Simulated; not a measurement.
# Cs3GaAu6: the cost of one run

Method: reference: DFT r2SCAN, plane waves, PAW, scalar-relativistic, no spin polarisation.

## (1) The starting structure

It takes space group Fm-3m (No. 225, cubic). The conventional cell has a = 9.991 Å, b = 9.991 Å, c = 9.991 Å, α = 90.00°, β = 90.00°, γ = 90.00°. Cs (site symmetry -43m) is surrounded by 12 Au at 3.56 Å. Cs (site symmetry m-3m) has 6 Au at 2.96 Å as nearest neighbours. Ga (site symmetry m-3m) is surrounded by 6 Au at 2.03 Å. Around Au (site symmetry 4mm) lie 1 Ga at 2.03 Å.

Structure file:

```cif
data_structure
_symmetry_space_group_name_H-M 'P 1'
_symmetry_Int_Tables_number 1
_cell_length_a 7.0644
_cell_length_b 7.0644
_cell_length_c 7.0644
_cell_angle_alpha 60.000
_cell_angle_beta 60.000
_cell_angle_gamma 60.000
_cell_volume 249.29
loop_
_atom_site_label
_atom_site_type_symbol
_atom_site_fract_x
_atom_site_fract_y
_atom_site_fract_z
_atom_site_occupancy
Cs1 Cs 0.75000 0.75000 0.75000 1
Cs2 Cs 0.25000 0.25000 0.25000 1
Cs3 Cs 0.00000 0.00000 0.00000 1
Ga1 Ga 0.50000 0.50000 0.50000 1
Au1 Au 0.29650 0.70350 0.70350 1
Au2 Au 0.70350 0.29650 0.70350 1
Au3 Au 0.70350 0.29650 0.29650 1
Au4 Au 0.29650 0.70350 0.29650 1
Au5 Au 0.70350 0.70350 0.29650 1
Au6 Au 0.29650 0.29650 0.70350 1
```

## (2) The reference run

input.yaml reads:

```yaml
crystal:
  lattice:
    - [0.0, 4.995254, 4.995254]
    - [4.995254, 0.0, 4.995254]
    - [4.995254, 4.995254, 0.0]
  atoms:
    - { symbol: Cs, position: [0.75, 0.75, 0.75] }
    - { symbol: Cs, position: [0.25, 0.25, 0.25] }
    - { symbol: Cs, position: [0.0, 0.0, 0.0] }
    - { symbol: Ga, position: [0.5, 0.5, 0.5] }
    - { symbol: Au, position: [0.2965, 0.7035, 0.7035] }
    - { symbol: Au, position: [0.7035, 0.2965, 0.7035] }
    - { symbol: Au, position: [0.7035, 0.2965, 0.2965] }
    - { symbol: Au, position: [0.2965, 0.7035, 0.2965] }
    - { symbol: Au, position: [0.7035, 0.7035, 0.2965] }
    - { symbol: Au, position: [0.2965, 0.2965, 0.7035] }
  symmetry: { tolerance: 0.0003 }
kpoints:
  mp_grid: { grid: [3, 3, 3], shift: [0, 0, 0] }
magnetization:
  spin_polarized: false
scf:
  occupations: { method: methfessel_paxton, width: 0.134 }
hamiltonian:
  pseudopotentials: { kind: paw }
  xc: r2scan
basis:
  ecutwfc: 500
output:
  forces: true
  stress: true
  eigenvalues: true
```

On the command line:

```console
dft run input.yaml --threads 1 --pin off --max-ram 2560MiB --backend cpu --events-out ev --progress --plain --runs-dir out
```

**Question.** How long does this run take on 1 thread of AMD EPYC 9R45 (Zen 5), shared host, and how much memory does it need?

About 8 s, with a peak of 1.3 GiB.
